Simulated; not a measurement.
# Si5O2: what a guessed cell relaxes into, part 2 of 3

Where does this trial cell of Si5O2 go when cell and atoms are let free?

DFT PBE, scalar-relativistic, plane waves, PAW. Earlier steps stand in the parts before.

## (4) Rough relaxation on the coarse mesh

input.yaml

```yaml
crystal:
  lattice:
    - [5.08741368, 0.0, 0.0]
    - [0.0, 5.08741368, 0.0]
    - [0.0, 0.0, 4.37393666]
  atoms:
    - { symbol: Si, position: [0.0, 0.5, 0.5] }
    - { symbol: Si, position: [0.5, 0.0, 0.5] }
    - { symbol: Si, position: [0.0, 0.5, 0.0] }
    - { symbol: Si, position: [0.5, 0.0, 0.0] }
    - { symbol: Si, position: [0.0, 0.0, 0.0] }
    - { symbol: O, position: [0.0, 0.0, 0.5] }
    - { symbol: O, position: [0.5, 0.5, 0.0] }
basis:
  ecutwfc: 420
kpoints:
  mp_grid: { grid: [4, 4, 4] }
hamiltonian:
  xc: pbe
scf:
  occupations: { method: gaussian, width: 0.1 }
  lower_state_search: "off"
output:
  forces: true
  stress: true
  eigenvalues: true
relax:
  adjacent_minimum: "off"
  f_tol: 0.04
  max_steps: 70
  cell: { stress_tol: 0.4 }
```

Launch:

```
$ dft run input.yaml --threads 1 --pin off --max-ram 2048MiB --backend cpu --events-out ev --progress --plain --runs-dir out
```

Output:

```text
Warning: RAYON_NUM_THREADS=1 ignored (pool sized by the plan → 1); use --threads N
Engine: dft, aarch64-unknown-linux-gnu
Pseudopotentials: kind: paw
Pseudopotential: Si, paw, valence charge 4, recommended cutoff 420 eV (normal), Si.paw
Pseudopotential: O, paw, valence charge 6, recommended cutoff 420 eV (normal), O.paw
Functional definition: PBE
  parameter kappa = 0.804
  parameter beta = 0.06672455060314922
  exchange = pbe_x(kappa = kappa, mu = beta*pi^2/3)
  correlation = pbe_c(beta = beta)
Crystal: 7 atoms, lattice volume = 113.205 Å³
Basis set: ecut = 420 eV, 2207 PW (Γ), exchange–correlation on 72×72×60 points (8 copies of the dense FFT grid, shifted against one another)
Bands: 23, of which v1, the nominal top of the filled ones, is band 16 counted from 1 (15 counted from 0)
Symmetry: 16 space group operations
Space group: P4/mmm (ITA 123), of the structure as read, at distance tolerance 4.8e-5 Å
k-points: 18 of 64
Non-local potential: Si, projectors of the file, l = 0: 2, l = 1: 2, l = 2: 2
Non-local potential: O, projectors of the file, l = 0: 2, l = 1: 2, l = 2: 1
PAW form: soft (Blöchl's): semilocal exchange-correlation on the pseudo side does not see the compensation charge
PAW one-centre angular grid: Si, 110 points (default); XC on 64 Gauss nodes
PAW one-centre angular grid: O, 110 points (default); XC on 64 Gauss nodes
Initial density: superposition of atomic densities (neutral atoms: chi_scale 0, normalization atom), corrected by the library's trained network
Initial wavefunctions: pseudopotential atomic-orbital guess
Functional: x = pbe(κ = 0.804, μ = 0.2195149727645171), c = pbe(β = 0.06672455060314922)
SCF iter   1: F=—  HF=-4306.132497 eV  |F-HF|=—  |Δ(HF+E_count)|=         —  Δρ=1.04e-2  dr2=2.23e-1  ethr=1.77e-3  ⟨swp⟩=7.4  Hψ=2420  notcnv=0
preconditioner: auto → Kerker (q_TF=auto, 2.210 Å⁻¹)  [metal: Δε(μ)=0.024 eV  Ē_g=8.560 eV  σ=0.100 eV  W_gap=0.13  n_scr=18 (ndim 8)  ℏωp=19.7 eV  f_vac=0.000  D(μ)=4.96/eV (n_scr^D=38)]
SCF iter   2: F=—  HF=-4306.103664 eV  |F-HF|=—  |Δ(HF+E_count)|=   2.88e-2  Δρ=5.45e-3  dr2=7.78e-2  ethr=6.96e-4  ⟨swp⟩=1.0  Hψ=558  notcnv=0  defer=2
SCF iter   3: F=—  HF=-4306.090324 eV  |F-HF|=—  |Δ(HF+E_count)|=   1.33e-2  Δρ=3.00e-3  dr2=9.43e-3  ethr=2.43e-4  ⟨swp⟩=2.5  Hψ=583  notcnv=0  defer=2
SCF iter   4: F=—  HF=-4306.090095 eV  |F-HF|=—  |Δ(HF+E_count)|=   2.29e-4  Δρ=1.73e-3  dr2=4.65e-3  ethr=2.95e-5  ⟨swp⟩=2.2  Hψ=517  notcnv=0  defer=2
SCF iter   5: F=—  HF=-4306.089794 eV  |F-HF|=—  |Δ(HF+E_count)|=   3.01e-4  Δρ=1.05e-3  dr2=2.03e-3  ethr=1.45e-5  ⟨swp⟩=1.1  Hψ=477  notcnv=0  defer=5
SCF iter   6: F=—  HF=-4306.089585 eV  |F-HF|=—  |Δ(HF+E_count)|=   2.09e-4  Δρ=4.68e-4  dr2=3.89e-4  ethr=6.34e-6  ⟨swp⟩=1.0  Hψ=392  notcnv=0  defer=5
SCF iter   7: F=—  HF=-4306.089543 eV  |F-HF|=—  |Δ(HF+E_count)|=   4.29e-5  Δρ=5.89e-5  dr2=6.72e-6  ethr=1.21e-6  ⟨swp⟩=1.0  Hψ=392  notcnv=0  defer=5
SCF iter   8: F=—  HF=-4306.089664 eV  |F-HF|=—  |Δ(HF+E_count)|=   1.22e-4  Δρ=1.20e-5  dr2=2.28e-7  ethr=2.10e-8  ⟨swp⟩=2.4  Hψ=653  notcnv=0  defer=6
SCF iter   9: F=-4306.089664 eV  HF=-4306.089664 eV  |F-HF|=1.01e-9  |Δ(HF+E_count)|=   4.05e-9  Δρ=1.87e-6  dr2=5.37e-9  ethr=3.13e-10  ⟨swp⟩=9.0  Hψ=1919  notcnv=0
SCF 1 converged in 9 iterations: F = -4306.089664 eV  dr2 = 5.37e-9
relax step   1: F+E_penalty+E_count = -4306.08966436 eV  Δ(F+E_penalty+E_count) = +0.000e0 eV  max|allowed force component| = 1.902e-29 eV/Å  Δτ_max = 0.0000 Å  P = -4.599 GPa  Ω = 113.205 Å³  (9 SCF iters, dr2 threshold 1.00e-7 eV, accepted)
Crystal: 7 atoms, lattice volume = 105.106 Å³
Basis set: ecut = 420 eV, 2035 PW (Γ), exchange–correlation on 72×72×60 points (8 copies of the dense FFT grid, shifted against one another)
Initial density: handed on by an earlier stage of this run
Initial wavefunctions: those handed on with the density
iter 1 solved again at ethr=4.79e-4 eV; its pass at ethr=3.10e-3 eV (dr2=1.53e-1 eV) is discarded
SCF iter   1: F=—  HF=-4307.538788 eV  |F-HF|=—  |Δ(HF+E_count)|=         —  Δρ=1.11e-2  dr2=1.53e-1  ethr=4.79e-4  ⟨swp⟩=1.1  Hψ=2644  notcnv=0
preconditioner: auto → Kerker (q_TF=auto, 2.238 Å⁻¹)  [metal: Δε(μ)=0.069 eV  Ē_g=8.990 eV  σ=0.100 eV  W_gap=0.37  n_scr=18 (ndim 8)  ℏωp=20.5 eV  f_vac=0.000  D(μ)=3.35/eV (n_scr^D=26)]
SCF iter   2: F=—  HF=-4307.516331 eV  |F-HF|=—  |Δ(HF+E_count)|=   2.25e-2  Δρ=5.15e-3  dr2=4.16e-2  ethr=4.77e-4  ⟨swp⟩=1.0  Hψ=414  notcnv=0
SCF iter   3: F=—  HF=-4307.506892 eV  |F-HF|=—  |Δ(HF+E_count)|=   9.44e-3  Δρ=8.81e-4  dr2=1.53e-3  ethr=1.30e-4  ⟨swp⟩=2.2  Hψ=547  notcnv=0
SCF iter   4: F=—  HF=-4307.506541 eV  |F-HF|=—  |Δ(HF+E_count)|=   3.51e-4  Δρ=2.16e-4  dr2=1.09e-4  ethr=4.78e-6  ⟨swp⟩=2.2  Hψ=710  notcnv=0
SCF iter   5: F=—  HF=-4307.506785 eV  |F-HF|=—  |Δ(HF+E_count)|=   2.44e-4  Δρ=1.07e-4  dr2=8.43e-6  ethr=3.39e-7  ⟨swp⟩=2.3  Hψ=659  notcnv=0
SCF iter   6: F=—  HF=-4307.506785 eV  |F-HF|=—  |Δ(HF+E_count)|=   7.70e-8  Δρ=2.36e-5  dr2=7.66e-7  ethr=2.63e-8  ⟨swp⟩=2.4  Hψ=593  notcnv=0
SCF iter   7: F=-4307.506785 eV  HF=-4307.506785 eV  |F-HF|=1.21e-8  |Δ(HF+E_count)|=   1.95e-7  Δρ=7.94e-6  dr2=1.05e-7  ethr=2.19e-9  ⟨swp⟩=6.0  Hψ=1756  notcnv=0
SCF 2 converged in 7 iterations: F = -4307.506785 eV  dr2 = 1.05e-7
relax step   2: F+E_penalty+E_count = -4307.50678537 eV  Δ(F+E_penalty+E_count) = -1.417e0 eV  max|allowed force component| = 2.948e-29 eV/Å  Δτ_max = 0.0000 Å  P = -2.752 GPa  Ω = 105.106 Å³  energy of the carried Pulay correction = +1.239e-2 eV  (7 SCF iters, dr2 threshold 7.00e-7 eV, accepted)
Crystal: 7 atoms, lattice volume = 98.626 Å³
Basis set: ecut = 420 eV, 1919 PW (Γ), exchange–correlation on 72×72×60 points (8 copies of the dense FFT grid, shifted against one another)
iter 1 solved again at ethr=3.04e-4 eV; its pass at ethr=3.10e-3 eV (dr2=9.73e-2 eV) is discarded
SCF iter   1: F=—  HF=-4308.437275 eV  |F-HF|=—  |Δ(HF+E_count)|=         —  Δρ=1.04e-2  dr2=9.83e-2  ethr=3.04e-4  ⟨swp⟩=1.0  Hψ=2753  notcnv=0
preconditioner: auto → Kerker (q_TF=auto, 2.262 Å⁻¹)  [metal: Δε(μ)=0.105 eV  Ē_g=9.436 eV  σ=0.100 eV  W_gap=0.45  n_scr=18 (ndim 8)  ℏωp=21.2 eV  f_vac=0.000  D(μ)=2.59/eV (n_scr^D=18)]
SCF iter   2: F=—  HF=-4308.417617 eV  |F-HF|=—  |Δ(HF+E_count)|=   1.97e-2  Δρ=5.26e-3  dr2=2.83e-2  ethr=3.04e-4  ⟨swp⟩=1.3  Hψ=419  notcnv=0
SCF iter   3: F=—  HF=-4308.409719 eV  |F-HF|=—  |Δ(HF+E_count)|=   7.90e-3  Δρ=7.55e-4  dr2=8.88e-4  ethr=8.83e-5  ⟨swp⟩=2.8  Hψ=687  notcnv=0
SCF iter   4: F=—  HF=-4308.409560 eV  |F-HF|=—  |Δ(HF+E_count)|=   1.59e-4  Δρ=2.13e-4  dr2=8.28e-5  ethr=2.77e-6  ⟨swp⟩=2.2  Hψ=666  notcnv=0
SCF iter   5: F=—  HF=-4308.410001 eV  |F-HF|=—  |Δ(HF+E_count)|=   4.41e-4  Δρ=4.84e-5  dr2=3.80e-6  ethr=2.59e-7  ⟨swp⟩=2.2  Hψ=666  notcnv=0
SCF iter   6: F=-4308.410002 eV  HF=-4308.410002 eV  |F-HF|=3.04e-8  |Δ(HF+E_count)|=   9.38e-7  Δρ=1.52e-5  dr2=3.27e-7  ethr=2.19e-9  ⟨swp⟩=6.5  Hψ=1950  notcnv=0
the search or the solves at the SCF's close seem to have found levels that the self-consistency loop had missed (the run counts 1). By its estimate they hold under 1e-12 electrons; where the run keeps them, the occupations were computed again with them
SCF 3 converged in 6 iterations: F = -4308.410002 eV  dr2 = 3.27e-7
relax step   3: F+E_penalty+E_count = -4308.41000201 eV  Δ(F+E_penalty+E_count) = -9.032e-1 eV  max|allowed force component| = 1.618e-28 eV/Å  Δτ_max = 0.0000 Å  P = +0.037 GPa  Ω = 98.626 Å³  energy of the carried Pulay correction = +2.297e-2 eV  (6 SCF iters, dr2 threshold 7.00e-7 eV, accepted)
[... from here on, the SCF cycles and remarks between the steps are left out ...]
relax step   4: F+E_penalty+E_count = -4308.51838193 eV  Δ(F+E_penalty+E_count) = -1.084e-1 eV  max|allowed force component| = 9.145e-29 eV/Å  Δτ_max = 0.0000 Å  P = -0.753 GPa  Ω = 98.909 Å³  energy of the carried Pulay correction = +2.247e-2 eV  (6 SCF iters, dr2 threshold 7.00e-7 eV, accepted)
relax step   5: F+E_penalty+E_count = -4308.52121262 eV  Δ(F+E_penalty+E_count) = -2.831e-3 eV  max|allowed force component| = 1.104e-29 eV/Å  Δτ_max = 0.0000 Å  P = +2.744 GPa  Ω = 96.065 Å³  energy of the carried Pulay correction = +2.732e-2 eV  (6 SCF iters, dr2 threshold 7.00e-7 eV, rejected (line search))
relax step   6: F+E_penalty+E_count = -4308.53614556 eV  Δ(F+E_penalty+E_count) = -1.776e-2 eV  max|allowed force component| = 2.550e-30 eV/Å  Δτ_max = 0.0000 Å  P = -0.293 GPa  Ω = 98.485 Å³  energy of the carried Pulay correction = +2.318e-2 eV  (7 SCF iters, accepted)
relax step   7: F+E_penalty+E_count = -4308.53891557 eV  Δ(F+E_penalty+E_count) = -2.770e-3 eV  max|allowed force component| = 5.494e-31 eV/Å  Δτ_max = 0.0000 Å  P = -0.071 GPa  Ω = 98.331 Å³  energy of the carried Pulay correction = +2.344e-2 eV  (6 SCF iters, dr2 threshold 7.00e-7 eV, accepted)
relax step   8: F+E_penalty+E_count = -4308.53957523 eV  Δ(F+E_penalty+E_count) = -6.597e-4 eV  max|allowed force component| = 2.719e-30 eV/Å  Δτ_max = 0.0000 Å  P = +0.020 GPa  Ω = 98.238 Å³  energy of the carried Pulay correction = +2.360e-2 eV  (6 SCF iters, dr2 threshold 6.91e-7 eV, accepted)
relax step   9: F+E_penalty+E_count = -4308.56123483 eV  Δ(F+E_penalty+E_count) = -2.166e-2 eV  max|allowed force component| = 2.803e-30 eV/Å  Δτ_max = 0.0000 Å  P = +0.210 GPa  Ω = 98.238 Å³  stress off target by 9.36e-1 GPa  SCF on the basis re-selected at this cell (its energy is not comparable with the rows above)  (6 SCF iters)
relax step  10: F+E_penalty+E_count = -4308.56228030 eV  Δ(F+E_penalty+E_count) = -1.045e-3 eV  max|allowed force component| = 1.116e-29 eV/Å  Δτ_max = 0.0000 Å  P = +0.025 GPa  Ω = 98.449 Å³  energy of the carried Pulay correction = -4.305e-4 eV  (6 SCF iters, dr2 threshold 7.00e-7 eV, accepted)
iter 1 solved again at ethr=1.03e-6 eV; its pass at ethr=3.10e-3 eV (dr2=3.28e-4 eV) is discarded
SCF iter   1: F=—  HF=-4308.562130 eV  |F-HF|=—  |Δ(HF+E_count)|=         —  Δρ=3.00e-5  dr2=5.45e-8  ethr=1.03e-6  ⟨swp⟩=2.9  Hψ=3410  notcnv=0
eigensolver tolerance schedule: the retry pair's looser diagonalisation over-reported the residual by 6022.13 of it (diagonalisation noise at an unbounded share of the residual, at the tolerance the schedule requests for it); recorded, not acted on — ethr = c·dr2/N_el stays at c = 1.0e-1
preconditioner: auto → Kerker (q_TF=auto, 2.262 Å⁻¹)  [metal: Δε(μ)=0.055 eV  Ē_g=9.524 eV  σ=0.100 eV  W_gap=0.29  n_scr=18 (ndim 8)  ℏωp=21.2 eV  f_vac=0.000  D(μ)=2.28/eV (n_scr^D=18)]
SCF iter   2: F=—  HF=-4308.562459 eV  |F-HF|=—  |Δ(HF+E_count)|=   3.29e-4  Δρ=1.55e-5  dr2=1.41e-8  ethr=1.70e-10  ⟨swp⟩=3.1  Hψ=953  notcnv=0
iter 3 did not close the SCF: its close was put off for the readings that it lacked (scf_convergence_deferred on its scf_iter line)
SCF iter   3: F=-4308.562460 eV  HF=-4308.562460 eV  |F-HF|=1.02e-7  |Δ(HF+E_count)|=   1.05e-6  Δρ=4.67e-6  dr2=2.25e-9  ethr=4.40e-11  ⟨swp⟩=2.7  Hψ=685  notcnv=0
iter 4 did not close the SCF: its close was put off for the readings that it lacked (scf_convergence_deferred on its scf_iter line)
SCF iter   4: F=-4308.562460 eV  HF=-4308.562460 eV  |F-HF|=1.01e-10  |Δ(HF+E_count)|=   1.03e-7  Δρ=3.05e-7  dr2=2.00e-10  ethr=7.02e-12  ⟨swp⟩=2.2  Hψ=670  notcnv=0
iter 5 did not close the SCF: its close was put off for the readings that it lacked (scf_convergence_deferred on its scf_iter line)
SCF iter   5: F=-4308.562460 eV  HF=-4308.562460 eV  |F-HF|=1.82e-12  |Δ(HF+E_count)|=  4.55e-11  Δρ=1.38e-7  dr2=3.83e-11  ethr=1.00e-12  ⟨swp⟩=1.0  Hψ=414  notcnv=0
SCF iter   6: F=-4308.562460 eV  HF=-4308.562460 eV  |F-HF|=1.82e-12  |Δ(HF+E_count)|=  1.46e-11  Δρ=3.02e-8  dr2=9.84e-13  ethr=1.00e-12  ⟨swp⟩=2.0  Hψ=1073  notcnv=0
SCF 11 converged in 6 iterations: F = -4308.562460 eV  dr2 = 9.84e-13
relax step  11: F+E_penalty+E_count = -4308.56246016 eV  Δ(F+E_penalty+E_count) = -1.799e-4 eV  max|allowed force component| = 1.200e-29 eV/Å  Δτ_max = 0.0000 Å  P = +0.031 GPa  Ω = 98.449 Å³  stress off target by 9.22e-2 GPa  SCF on the basis re-selected at this cell (its energy is not comparable with the rows above)  (6 SCF iters)
basis re-selected at this cell: Δ(F+E_penalty+E_count) = -1.799e-4 eV, ΔP = +0.006 GPa vs the last step (what re-selecting the basis moved, of the pressure what is left beyond the Pulay correction that the steps carried, after the strain that the cell walked since its last selection, with what the two solves' SCF thresholds leave and, on support functions, any second-order correction that the steps lacked; it is no measure of the basis error at this ecutwfc). This SCF's stress stands 9.22e-2 GPa from its target on what of the cell is left free (relax.cell.stress_tol is 4.00e-1 GPa) and its largest allowed force component is 1.20e-29 eV/Å (relax.f_tol is 4.00e-2 eV/Å): within both
SCF converged after 6 iterations
Free energy (F): -4308.562460 eV
Harris-Foulkes:  -4308.562460 eV  (|F-HF|=1.82e-12)
Internal energy: -4308.551061 eV  (E = F + TS)
E sigma→0 (E₀):  -4308.556761 eV
Entropy (-TS):   -0.011399 eV (-1.628 meV/atom)
Fermi energy:    8.423523 eV
--- Per-component energies (eV) ---
  E_band       = 49.234105
  E_kinetic    = 547.773552
  E_local      = -888.145472  (includes V_loc(G=0)·N_el)
  E_nonlocal   = 224.456264
  E_hartree    = 333.583810
  E_xc         = -424.060682
  E_vxc        = -422.675376  (∫ρ·V_xc dr)
  E_paw        = -2875.736336  (= ΣΔE_a)
  E_vpaw       = -79.347160  (= ΣTr[D̂ρ^β])
  E_aug_tail   = 0.004686  (compensation charges beyond the density's cutoff)
  E_ewald      = -1226.426884
  E_smearing   = -0.011399  (= −TS)
  E_closure    = -0.000000  (closes the sum)
  Σ components = -4308.562460   (vs F -4308.562460, Δ=0.00e0)
--- Forces (eV/Å), atoms counted from 1 ---
  atom   1  Si     0.00000000     0.00000000     0.00000000
  atom   2  Si    -0.00000000    -0.00000000     0.00000000
  atom   3  Si    -0.00000000     0.00000000     0.00000000
  atom   4  Si    -0.00000000     0.00000000     0.00000000
  atom   5  Si    -0.00000000    -0.00000000     0.00000000
  atom   6  O      0.00000000     0.00000000     0.00000000
  atom   7  O      0.00000000    -0.00000000     0.00000000
  max |Σ_I F_I| component: 1.26e-29 eV/Å
--- Stress (GPa, compression-positive) ---
        0.000722       0.000000       0.000000
        0.000000       0.000722       0.000000
        0.000000       0.000000       0.092172
  P = ⅓ Tr σ = 0.0312 GPa (0.312 kbar)
--- Band table (eV; the first three rows and the last of 18) ---
  k-point 0: bands = ["-10.9857", "-9.7212", "-2.9572", "0.4192", "1.0241", "1.0241", "1.0307", "1.6747", "2.9763", "2.9763", "4.8682", "5.8061", "5.8197", "5.8197", "6.5804", "7.5453", "8.9294", "9.6920", "9.6920", "11.2309", "11.2309", "11.5667", "13.2057"]
  k-point 1: bands = ["-10.9447", "-9.7414", "-3.0957", "0.0543", "0.7778", "1.2666", "1.2666", "2.6619", "2.6619", "3.4212", "3.7221", "4.9683", "5.6467", "5.6467", "6.9113", "9.2659", "9.3008", "9.3008", "9.5979", "11.7964", "11.8210", "12.3687", "12.3687"]
  k-point 2: bands = ["-10.9014", "-9.7639", "-3.2368", "-0.3095", "1.6111", "1.8334", "1.8334", "2.0083", "2.0083", "2.1972", "4.2927", "5.5277", "5.5277", "6.2015", "6.4376", "8.1124", "9.0629", "9.0629", "12.1128", "12.5327", "12.8807", "13.1111", "13.4735"]
  k-point 17: bands = ["-10.7747", "-9.5439", "-1.8078", "-1.5238", "-1.5238", "-0.7454", "-0.7454", "3.8664", "4.8375", "5.6881", "5.6881", "5.9280", "5.9280", "6.8938", "7.5659", "8.0102", "9.6388", "9.6388", "9.8667", "11.6133", "11.7127", "11.7127", "12.2605"]
--- Relaxed structure (9 steps of the walk, 8 accepted, 2 SCFs on fresh bases) ---
  F+E_penalty+E_count = -4308.56246016 eV   max|allowed force component| = 1.200e-29 eV/Å   (the final SCF, on the basis selected at the relaxed cell)
  cell:  # Å, volume = 98.4493 Å³
    - [4.482239739779611, -1.2658882174606148e-34, 0.0]
    - [2.784954078413352e-34, 4.482239739779611, 0.0]
    - [0.0, 0.0, 4.900297399847957]
  atoms:
    - { symbol: Si, position: [-9.98407326274891e-36, 0.49999999999999994, 0.49999999999999994] }
    - { symbol: Si, position: [0.49999999999999994, -2.3049817698871185e-36, 0.49999999999999994] }
    - { symbol: Si, position: [-4.440035913376141e-35, 0.49999999999999994, 0.0] }
    - { symbol: Si, position: [0.49999999999999994, 8.027660982909159e-37, 0.0] }
    - { symbol: Si, position: [2.414338845694593e-35, 3.614427950775302e-37, 0.0] }
    - { symbol: O, position: [3.6914037131607634e-35, 6.548881328162739e-37, 0.49999999999999994] }
    - { symbol: O, position: [0.49999999999999994, 0.49999999999999994, 0.0] }
```

Run time: 38 s. Hardware: 1 thread of Arm Neoverse V1, shared host; peak memory 0.35 GiB.

Relaxation path:

```csv
step,E - E(step 1) (eV/cell),largest force component (eV/Å),pressure (GPa),volume (Å³)
1,0.0000,0.0000,-4.60,113.21
2,-1.4171,0.0000,-2.75,105.11
3,-2.3203,0.0000,0.04,98.63
4,-2.4287,0.0000,-0.75,98.91
5,-2.4315,0.0000,2.74,96.07
6,-2.4465,0.0000,-0.29,98.49
7,-2.4493,0.0000,-0.07,98.33
8,-2.4499,0.0000,0.02,98.24
9,-2.4716,0.0000,0.21,98.24
10,-2.4726,0.0000,0.03,98.45
11,-2.4728,0.0000,0.03,98.45
```

Step 1 is the start. Steps 9, 11 each repeat the geometry before them on a plane-wave basis chosen anew, so the energy can jump there without any move. Step 5 was tried and not accepted. The walk judges its steps with a correction for the finite basis (Pulay term) that this column leaves out, so accepted steps can climb here and lower ones be refused.

|  | before | after | change |
| --- | --- | --- | --- |
| a (Å) | 5.087 | 4.482 | -11.9 % |
| b (Å) | 5.087 | 4.482 | -11.9 % |
| c (Å) | 4.374 | 4.900 | +12.0 % |
| volume (Å³/atom) | 16.17 | 14.06 | -13.0 % |
| shortest distance (Å) | 2.187 | 2.241 | +2.5 % |
| space group (0.01 Å) | P4/mmm | P4/mmm | same |

Forces and stress were held to the start's 16 operations: a distortion of lower symmetry was not tested.

## (5) Spin check on a coarse mesh

input.yaml

```yaml
crystal:
  lattice:
    - [4.4822397398, 0.0, 0.0]
    - [0.0, 4.4822397398, 0.0]
    - [0.0, 0.0, 4.9002973998]
  atoms:
    - { symbol: Si, position: [0.0, 0.5, 0.5] }
    - { symbol: Si, position: [0.5, 0.0, 0.5] }
    - { symbol: Si, position: [0.0, 0.5, 0.0] }
    - { symbol: Si, position: [0.5, 0.0, 0.0] }
    - { symbol: Si, position: [0.0, 0.0, 0.0] }
    - { symbol: O, position: [0.0, 0.0, 0.5], spin: 1.0 }
    - { symbol: O, position: [0.5, 0.5, 0.0], spin: 1.0 }
basis:
  ecutwfc: 420
kpoints:
  mp_grid: { grid: [4, 4, 4] }
hamiltonian:
  xc: pbe
scf:
  occupations: { method: gaussian, width: 0.1 }
  lower_state_search: "off"
output:
  forces: true
  stress: true
  eigenvalues: true
  populations: true
magnetization:
  spin_polarized: true
```

Launch:

```
$ dft run input.yaml --threads 1 --pin off --max-ram 2048MiB --backend cpu --events-out ev --progress --plain --runs-dir out
```

Output (excerpt; [...] marks lines left out):

```text
[...]
SCF converged after 16 iterations
Magnetization: -0.0000 μB (16.0000 up, 16.0000 down)
Absolute magnetization: 0.0000 μB (∫|ρ↑−ρ↓|, with the PAW one-centre terms)
Spin contamination: 0.0000 ħ² per cell (⟨S²⟩ above its minimum at these occupations)
[...]
Free energy (F): -4308.562460 eV
[...]
E sigma→0 (E₀):  -4308.556761 eV
Entropy (-TS):   -0.011399 eV (-1.628 meV/atom)
Fermi energy:    8.423523 eV
[...]
  P = ⅓ Tr σ = 0.0312 GPa (0.312 kbar)
--- Band table (eV; the first three rows and the last of 36) ---
[... band rows left out ...]
[...]
--- Löwdin populations: 7 sites ---
  site symbol       q [e]    m [muB]
     0     Si      3.6453    -0.0000
     1     Si      3.6453    -0.0000
     2     Si      3.5573     0.0000
     3     Si      3.5573     0.0000
     4     Si      3.7444     0.0000
     5      O      6.6684     0.0000
     6      O      6.7448    -0.0000
  spilling = 0.013665 (of n_electrons = 32.000000)
```

It took 11 s on 1 thread of Arm Neoverse V1, shared host; peak memory 0.36 GiB.

By site:

| atom | Löwdin electrons |
| --- | --- |
| Si1 | 3.65 |
| Si2 | 3.65 |
| Si3 | 3.56 |
| Si4 | 3.56 |
| Si5 | 3.74 |
| O6 | 6.67 |
| O7 | 6.74 |

The Löwdin counts miss 0.44 of the 32 electrons, which the atomic orbitals do not span, so they are no charges.

The same cell is solved with trial moments on O. The largest site moment that stays is 0.00 μB and the cell's total 0.00 μB. The workflow keeps spin only above 0.25 μB on a site, so the next run goes without spin.

(Continued in part 3 of 3.)
